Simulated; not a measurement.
# KAcTe2 (NaFeO2 type): from the first guess to the electronic structure

Aim: bring KAcTe2 (NaFeO2 type) to zero pressure, then compute its bands, density of states and charges. The cell was built by placing the elements on the sites of a structure type; the runs don't test whether it is the stable form.

Method: DFT PBE, scalar-relativistic, plane waves, PAW.

2 further runs of the same task are left out: 2 that didn't finish.

### 1 Starting point

It takes space group R-3m (No. 166, trigonal). Conventional cell: a = 4.962 Å, b = 4.962 Å, c = 27.024 Å, α = 90.00°, β = 90.00°, γ = 120.00°. K (site symmetry -3m) has 6 Te at 3.94 Å as nearest neighbours. Ac (site symmetry -3m) is surrounded by 6 Te at 3.38 Å. Around Te (site symmetry 3m) lie 3 Ac at 3.38 Å and 3 K at 3.94 Å.

Structure file:

```cif
data_structure
_symmetry_space_group_name_H-M 'P 1'
_symmetry_Int_Tables_number 1
_cell_length_a 9.4525
_cell_length_b 9.4525
_cell_length_c 9.4525
_cell_angle_alpha 30.436
_cell_angle_beta 30.436
_cell_angle_gamma 30.436
_cell_volume 192.11
loop_
_atom_site_label
_atom_site_type_symbol
_atom_site_fract_x
_atom_site_fract_y
_atom_site_fract_z
_atom_site_occupancy
K1 K 0.50000 0.50000 0.50000 1
Ac1 Ac 0.00000 0.00000 0.00000 1
Te1 Te 0.26670 0.26670 0.26670 1
Te2 Te 0.73330 0.73330 0.73330 1
```

### 2 At the starting volume (PBE, 4×4×4 mesh)

File input.yaml:

```yaml
crystal:
  lattice:
    - [2.481245024, 1.4325474826, 9.007866275]
    - [-2.481245024, 1.4325474826, 9.007866275]
    - [0.0, -2.8650949652, 9.007866275]
  atoms:
    - { symbol: K, position: [0.5, 0.5, 0.5] }
    - { symbol: Ac, position: [0.0, 0.0, 0.0] }
    - { symbol: Te, position: [0.2667, 0.2667, 0.2667] }
    - { symbol: Te, position: [0.7333, 0.7333, 0.7333] }
basis:
  ecutwfc: 600
  ecutrho_ratio: 5
kpoints:
  mp_grid: { grid: [4, 4, 4] }
hamiltonian:
  xc: pbe
scf:
  occupations: { method: gaussian, width: 0.05 }
output:
  forces: true
  stress: true
  eigenvalues: true
```

Further steps of the session: Shape and atoms relaxed at this volume (PBE, 4×4×4 mesh); A step to a new volume, shape and atoms relaxed (PBE, 4×4×4 mesh); Next volume: 45.009 Å³/atom, shape and atoms relaxed (PBE, 4×4×4 mesh); A step to a new volume, shape and atoms relaxed (PBE, 4×4×4 mesh); A step to a new volume, shape and atoms relaxed (PBE, 4×4×4 mesh); The same volume on a finer mesh, shape and atoms relaxed; Next volume: 42.030 Å³/atom, shape and atoms relaxed; A step to a new volume, shape and atoms relaxed; The electronic structure.

Before running it: what results should come out? Wanted: space group; conventional cell; volume; pressure; gap; Bader charges.

The runs gave:

```
         quantity                                                                        value
      space group                                                               R-3m (No. 166)
conventional cell  a = 4.856 Å, b = 4.856 Å, c = 24.774 Å, α = 90.00°, β = 90.00°, γ = 120.00°
           volume                                                               42.158 Å³/atom
         pressure                                                                     0.00 GPa
              gap                                                1.90 eV on the path, indirect
    Bader charges                                                K +0.79; Ac +1.83; Te -1.31 e
```

In words: Over the 9 runs shown the cell moved from 48.03 to 42.16 Å³/atom, a change of -12.2 %, where the pressure is zero within 0.01 GPa. The gap on the path is indirect, 1.90 eV, with the valence top at Γ and the conduction bottom at F; the top 0.3 eV of the valence band is led by Te 5p (89 % of the projected weight), the lowest 0.5 eV of the conduction band by Ac 6d (81 % of the projected weight). It is the Kohn-Sham gap of a semilocal functional; such gaps usually fall short of measured ones. By Bader's charges (1.8 e at most) the bonding is polar. Ac gives up the most charge, +1.83 e by Bader's partition. Spin–orbit coupling is left out, though the cell holds Ac; in elements this heavy it can shift levels and gaps by tenths of an eV.

Wall time of the runs with 4 atoms in the input: PBE fixed-volume relaxation (8 runs), 16 to 46 s each; PBE single point (2 runs), 6.9 to 66 s each. They ran on 2 threads of Arm Neoverse V2 (where recorded). Launch command of the longest: `dft run input.yaml --threads 2 --pin off --max-ram 3072MiB --backend cpu --events-out ev --progress --plain --runs-dir out`. The times give a sense of scale, and aren't a controlled comparison. Some hosts were shared, so the times are rough. The program was a development build.
